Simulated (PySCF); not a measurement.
# C₁₁H₈N₂: NMR shifts at several levels of theory

How much do the NMR shifts of C₁₁H₈N₂ (`Cc1nc2ccccc2cc1C#N`) depend on the level of theory, and what does each level cost?

The runs use PySCF 2.14.0, with density-fitted response routines of our own; the level of theory stands in each step. All values are computed, except where a source is named. Atoms are numbered from 0 throughout.

**1. The starting structure**

21 atoms, charge 0, multiplicity 1; geometry from: GFN2-xTB.

Bonds of the start (Å): C0–C1 1.49, C1–N2 1.30, N2–C3 1.35, C3–C4 1.41, C4–C5 1.37, C5–C6 1.40, C6–C7 1.37, C7–C8 1.41, C8–C9 1.41, C9–C10 1.38, C10–C11 1.41, C11–N12 1.15, C10–C1 1.43, C8–C3 1.42, C0–H13 1.09, C0–H14 1.09, C0–H15 1.09, C4–H16 1.08, C5–H17 1.08, C6–H18 1.08, C7–H19 1.08, C9–H20 1.08.

**2. Geometry optimisation at PBE0-D3(BJ)/def2-SVP**

The job: settings as JSON, then the geometry in Å.

```
{"job": {"xc": "PBE0", "basis": "def2-SVP", "d3": "d3bj", "grid": 1, "kind": "geom"}, "charge": 0, "multiplicity": 1}
C      2.795240     1.353980     0.251880
C      1.465230     0.687770     0.127510
N      0.401050     1.395280     0.366390
C     -0.822690     0.836490     0.264260
C     -1.954230     1.631750     0.530060
C     -3.208660     1.094390     0.436330
C     -3.388990    -0.250520     0.074470
C     -2.310480    -1.047970    -0.191260
C     -1.004260    -0.526570    -0.102450
C      0.151770    -1.287060    -0.358680
C      1.387500    -0.690880    -0.246700
C      2.569970    -1.417690    -0.496920
N      3.536550    -2.001350    -0.699150
H      3.403130     0.848890     0.997660
H      2.655640     2.392590     0.537560
H      3.332190     1.306140    -0.698390
H     -1.795310     2.662170     0.805810
H     -4.075840     1.704500     0.641440
H     -4.389990    -0.650510     0.007150
H     -2.441090    -2.083690    -0.471910
H      0.065580    -2.328070    -0.639930
```

The program printed:

```text
step   0  E = -532.50430266  max force = 0.027758
step   1  E = -532.50624686  max force = 0.003488
step   2  E = -532.50624947  max force = 0.003261
step   3  E = -532.50643277  max force = 0.001049
step   4  E = -532.50641907  max force = 0.001877
step   5  E = -532.50643764  max force = 0.000577
step   6  E = -532.50643825  max force = 0.000220
optimisation converged
```

It took 94 s on 8 threads of Intel Xeon Platinum 8488C (Sapphire Rapids), shared host.

The steps of the relaxation:

```csv
step,energy from step 0 (eV),largest force component (eV/Å)
0,0.0000,1.4274
1,-0.0529,0.1794
2,-0.0530,0.1677
3,-0.0580,0.0539
4,-0.0576,0.0965
5,-0.0581,0.0297
6,-0.0581,0.0113
```

Distances of close pairs at the start and the end, largest changes first:

| bond | before (Å) | after (Å) | change (Å) |
| --- | --- | --- | --- |
| C10–C11 | 1.410 | 1.429 | +0.018 |
| C0–H13 | 1.087 | 1.101 | +0.015 |
| C4–H16 | 1.078 | 1.091 | +0.013 |
| C11–N12 | 1.147 | 1.160 | +0.013 |
| C5–H17 | 1.080 | 1.093 | +0.013 |
| C6–H18 | 1.080 | 1.092 | +0.012 |
| C7–H19 | 1.081 | 1.093 | +0.012 |
| C9–H20 | 1.082 | 1.093 | +0.011 |

The end geometry stands in the next job.

```
                         at the end point                value
  point group (found at 0.08 Å tolerance)                   Cs
rotational constants (GHz, main isotopes)  1.963, 0.555, 0.434
                        dipole moment (D)                 3.94
```

**3. Shielding tensors: PBE0/pcSseg-1**

The job: settings as JSON, then the geometry in Å.

```
{"job": {"kind": "nmr", "xc": "PBE0", "basis": "pcSseg-1", "pop": false}, "charge": 0, "multiplicity": 1}
C      2.814114     1.355771     0.251269
C      1.476046     0.698761     0.127413
N      0.403768     1.409383     0.365523
C     -0.825035     0.843511     0.262992
C     -1.965730     1.639576     0.529430
C     -3.228212     1.099693     0.436278
C     -3.410061    -0.255611     0.073277
C     -2.322363    -1.054319    -0.191713
C     -1.011108    -0.523999    -0.102668
C      0.148737    -1.285127    -0.358849
C      1.387987    -0.688312    -0.247134
C      2.579790    -1.434975    -0.498182
N      3.554770    -2.030485    -0.698393
H      3.436106     0.845833     1.003608
H      2.676080     2.403642     0.541444
H      3.366840     1.308310    -0.700100
H     -1.799565     2.681648     0.807579
H     -4.102217     1.721457     0.644248
H     -4.419991    -0.665640     0.004356
H     -2.452696    -2.102489    -0.472887
H      0.065049    -2.336987    -0.642360
```

Method: GIAO PBE0/pcSseg-1 NMR shielding, non-relativistic, gas phase.

The program printed:

```text
coarse grid: 19032 points
cycle   1  E = -532.6462734604  dE =  2.404e+00  |g| = 5.492e-01  |ddm| = 4.960e+00
cycle   2  E = -532.4460723840  dE =  2.002e-01  |g| = 1.102e+00  |ddm| = 1.937e+00
cycle   3  E = -532.7157538872  dE = -2.697e-01  |g| = 1.831e-01  |ddm| = 1.261e+00
cycle   4  E = -532.7232378690  dE = -7.484e-03  |g| = 5.341e-02  |ddm| = 1.951e-01
cycle   5  E = -532.7237521586  dE = -5.143e-04  |g| = 2.274e-02  |ddm| = 6.300e-02
cycle   6  E = -532.7238741644  dE = -1.220e-04  |g| = 5.233e-03  |ddm| = 3.013e-02
cycle   7  E = -532.7238800662  dE = -5.902e-06  |g| = 1.880e-03  |ddm| = 7.550e-03
final grid: 188248 points
cycle   8  E = -532.7982815250  dE = -4.631e-05  |g| = 7.531e-03  |ddm| = 6.200e-02
cycle   9  E = -532.7982774358  dE =  4.089e-06  |g| = 8.661e-03  |ddm| = 1.784e-02
cycle  10  E = -532.7982947809  dE = -1.735e-05  |g| = 2.516e-03  |ddm| = 9.834e-03
cycle  11  E = -532.7982963720  dE = -1.591e-06  |g| = 3.905e-04  |ddm| = 3.020e-03
cycle  12  E = -532.7982963941  dE = -2.211e-08  |g| = 2.379e-04  |ddm| = 5.517e-04
cycle  13  E = -532.7982964057  dE = -1.165e-08  |g| = 8.069e-05  |ddm| = 2.728e-04
cycle  14  E = -532.7982964072  dE = -1.517e-09  |g| = 2.064e-05  |ddm| = 1.117e-04
cycle  15  E = -532.7982964073  dE = -9.140e-11  |g| = 6.840e-06  |ddm| = 2.944e-05
converged SCF energy = -532.7982964073

GIAO shielding tensors (ppm)
atom      isotropic    diamagn.    paramagn.     s11        s22        s33       span
  0 C      157.143     247.266     -90.123    137.813    148.688    184.927     47.114
  1 C       19.859     253.584    -233.726    -69.662    -14.575    143.813    213.476
  2 N      -85.885     334.898    -420.782   -370.545   -139.162    252.054    622.599
  3 C       32.909     251.517    -218.608    -46.953    -15.375    161.054    208.006
  4 C       47.095     249.893    -202.798    -50.754     34.672    157.368    208.122
  5 C       46.551     254.745    -208.194    -66.017     32.169    173.503    239.520
  6 C       51.753     254.859    -203.106    -57.813     37.573    175.499    233.312
  7 C       50.875     248.965    -198.090    -49.862     40.919    161.569    211.432
  8 C       56.650     261.560    -204.909    -19.536     -7.240    196.727    216.263
  9 C       35.742     247.471    -211.729    -68.905     18.004    158.127    227.032
 10 C       73.737     262.021    -188.283    -25.136     85.662    160.686    185.822
 11 C       61.174     258.657    -197.483    -60.619    -46.930    291.071    351.690
 12 N      -65.699     341.389    -407.088   -222.545   -194.155    219.603    442.148
 13 H       28.190      27.314       0.876     23.660     27.954     32.956      9.297
 14 H       28.398      27.412       0.986     23.077     27.646     34.472     11.395
 15 H       28.190      27.309       0.881     23.652     27.962     32.956      9.304
 16 H       22.876      30.423      -7.547     18.356     23.155     27.117      8.761
 17 H       23.248      28.080      -4.832     19.273     23.991     26.479      7.206
 18 H       23.507      28.262      -4.755     19.448     24.381     26.692      7.245
 19 H       23.338      31.150      -7.813     18.537     23.760     27.716      9.178
 20 H       22.894      32.798      -9.904     18.132     22.125     28.426     10.294
```

It took 45 s on 8 threads of Intel Xeon Platinum 8488C (Sapphire Rapids), shared host.

Shifts follow as δ = σ(reference) − σ, with reference shieldings (ppm) from runs at the same level and on the same kind of geometry: 1H TMS 31.27, 13C TMS 184.4, 15N NH3 265.7. The references are single molecules in the gas phase, so shifts against H2O, NH3, PH3, H3PO4 or CFCl3 are not on the usual liquid scales and can be off by tens of ppm. Atoms listed in one row are averaged.

```csv
atoms,environment,σ (ppm),δ (ppm),δ scaled to CDCl3
C1,substituted aromatic carbon next to a ring nitrogen,19.9,164.5,159.3
C3,ring-fusion aromatic carbon,32.9,151.5,146.6
C9,aromatic CH,35.7,148.7,143.9
C5,aromatic CH,46.6,137.9,133.4
C4,aromatic CH,47.1,137.3,132.8
C7,aromatic CH,50.9,133.5,129.2
C6,aromatic CH,51.8,132.7,128.3
C8,ring-fusion aromatic carbon,56.7,127.8,123.5
C11,nitrile carbon,61.2,123.2,119.2
C10,substituted aromatic carbon,73.7,110.7,107.0
C0,methyl carbon on an aromatic ring,157.1,27.3,26.0
H16,hydrogen on an aromatic CH,22.88,8.39,8.17
H20,hydrogen on an aromatic CH,22.89,8.37,8.15
H17,hydrogen on an aromatic CH,23.25,8.02,7.82
H19,hydrogen on an aromatic CH,23.34,7.93,7.73
H18,hydrogen on an aromatic CH,23.51,7.76,7.57
"H13, H14, H15",hydrogen on a methyl carbon on an aromatic ring,28.26,3.01,3.07
N2,pyridine-type ring nitrogen,-85.9,351.6,–
N12,nitrile nitrogen,-65.7,331.4,–
```

The scaled column applies a straight-line fit of computed shieldings to shifts measured in CDCl3 (root-mean-square error 0.21 ppm for H, 2.0 ppm for C).

Ring of atoms C1, N2, C3, C8, C9, C10: NICS(0) -7.7, NICS(1) -11.0, NICS(1)zz -25.3 ppm (means of both faces).

Ring of atoms C3, C4, C5, C6, C7, C8: NICS(0) -8.6, NICS(1) -11.6, NICS(1)zz -28.8 ppm (means of both faces).

**4. NMR shieldings: PBE/pcSseg-1**

Same as in step 3 but for these lines:

```diff
@@ -1,2 +1,2 @@
-{"job": {"kind": "nmr", "xc": "PBE0", "basis": "pcSseg-1", "pop": false}, "charge": 0, "multiplicity": 1}
+{"job": {"kind": "nmr", "xc": "PBE", "basis": "pcSseg-1", "pop": false}, "charge": 0, "multiplicity": 1}
 C      2.814114     1.355771     0.251269
```

Method: GIAO PBE/pcSseg-1 NMR shielding, non-relativistic, gas phase.

The program printed:

```text
coarse grid: 19032 points
cycle   1  E = -532.5569719250  dE =  1.904e+00  |g| = 6.681e-01  |ddm| = 5.077e+00
cycle   2  E = -532.1649990505  dE =  3.920e-01  |g| = 1.445e+00  |ddm| = 2.733e+00
cycle   3  E = -532.6060135629  dE = -4.410e-01  |g| = 5.224e-01  |ddm| = 1.997e+00
cycle   4  E = -532.6717701037  dE = -6.576e-02  |g| = 7.870e-02  |ddm| = 5.158e-01
cycle   5  E = -532.6724560573  dE = -6.860e-04  |g| = 5.376e-02  |ddm| = 1.315e-01
cycle   6  E = -532.6732193356  dE = -7.633e-04  |g| = 1.560e-02  |ddm| = 7.566e-02
cycle   7  E = -532.6732764677  dE = -5.713e-05  |g| = 4.995e-03  |ddm| = 1.863e-02
cycle   8  E = -532.6732817085  dE = -5.241e-06  |g| = 1.921e-03  |ddm| = 7.350e-03
final grid: 188248 points
cycle   9  E = -532.7759372920  dE = -4.861e-05  |g| = 1.441e-02  |ddm| = 8.664e-02
cycle  10  E = -532.7758199059  dE =  1.174e-04  |g| = 2.494e-02  |ddm| = 5.599e-02
cycle  11  E = -532.7759697741  dE = -1.499e-04  |g| = 9.347e-03  |ddm| = 4.281e-02
cycle  12  E = -532.7759941159  dE = -2.434e-05  |g| = 1.214e-03  |ddm| = 1.165e-02
cycle  13  E = -532.7759943696  dE = -2.537e-07  |g| = 7.246e-04  |ddm| = 1.878e-03
cycle  14  E = -532.7759944803  dE = -1.107e-07  |g| = 2.078e-04  |ddm| = 6.723e-04
cycle  15  E = -532.7759944893  dE = -8.947e-09  |g| = 6.757e-05  |ddm| = 2.257e-04
cycle  16  E = -532.7759944903  dE = -1.027e-09  |g| = 2.224e-05  |ddm| = 9.108e-05
cycle  17  E = -532.7759944904  dE = -1.039e-10  |g| = 1.020e-05  |ddm| = 3.076e-05
converged SCF energy = -532.7759944904

GIAO shielding tensors (ppm)
atom      isotropic    diamagn.    paramagn.     s11        s22        s33       span
  0 C      151.973     248.356     -96.384    131.887    143.070    180.961     49.073
  1 C       18.617     253.933    -235.316    -65.146    -15.899    136.894    202.040
  2 N      -84.718     335.493    -420.212   -364.434   -133.254    243.533    607.967
  3 C       31.988     252.133    -220.146    -44.075    -13.956    153.994    198.069
  4 C       44.436     249.659    -205.223    -49.261     31.776    150.793    200.053
  5 C       44.789     253.618    -208.829    -63.509     30.544    167.333    230.842
  6 C       49.125     253.833    -204.708    -56.794     34.857    169.314    226.108
  7 C       48.623     248.546    -199.923    -47.073     38.190    154.751    201.825
  8 C       54.109     260.719    -206.610    -21.878     -7.926    192.130    214.008
  9 C       35.466     247.163    -211.697    -63.293     18.291    151.400    214.693
 10 C       71.641     261.783    -190.143    -20.786     81.006    154.702    175.488
 11 C       58.085     258.326    -200.241    -60.405    -46.126    280.788    341.193
 12 N      -65.201     342.849    -408.050   -213.846   -194.910    213.154    427.000
 13 H       28.125      27.518       0.607     23.788     27.996     32.591      8.803
 14 H       28.459      27.627       0.832     23.563     27.745     34.067     10.504
 15 H       28.125      27.512       0.613     23.781     28.004     32.590      8.809
 16 H       23.012      30.623      -7.611     18.899     22.994     27.145      8.246
 17 H       23.303      28.069      -4.766     19.550     23.835     26.525      6.975
 18 H       23.541      28.250      -4.709     19.757     24.182     26.685      6.928
 19 H       23.435      31.518      -8.083     18.974     23.609     27.722      8.748
 20 H       23.089      33.125     -10.037     18.611     22.225     28.430      9.819
```

Wall time 34 s (8 threads of Intel Xeon Platinum 8488C (Sapphire Rapids), shared host).

Key values: δ C1 161.4, C3 148.0, C9 144.6, C4 135.6, H16 8.18, H20 8.11 ppm.

[end of part 1 of 2]
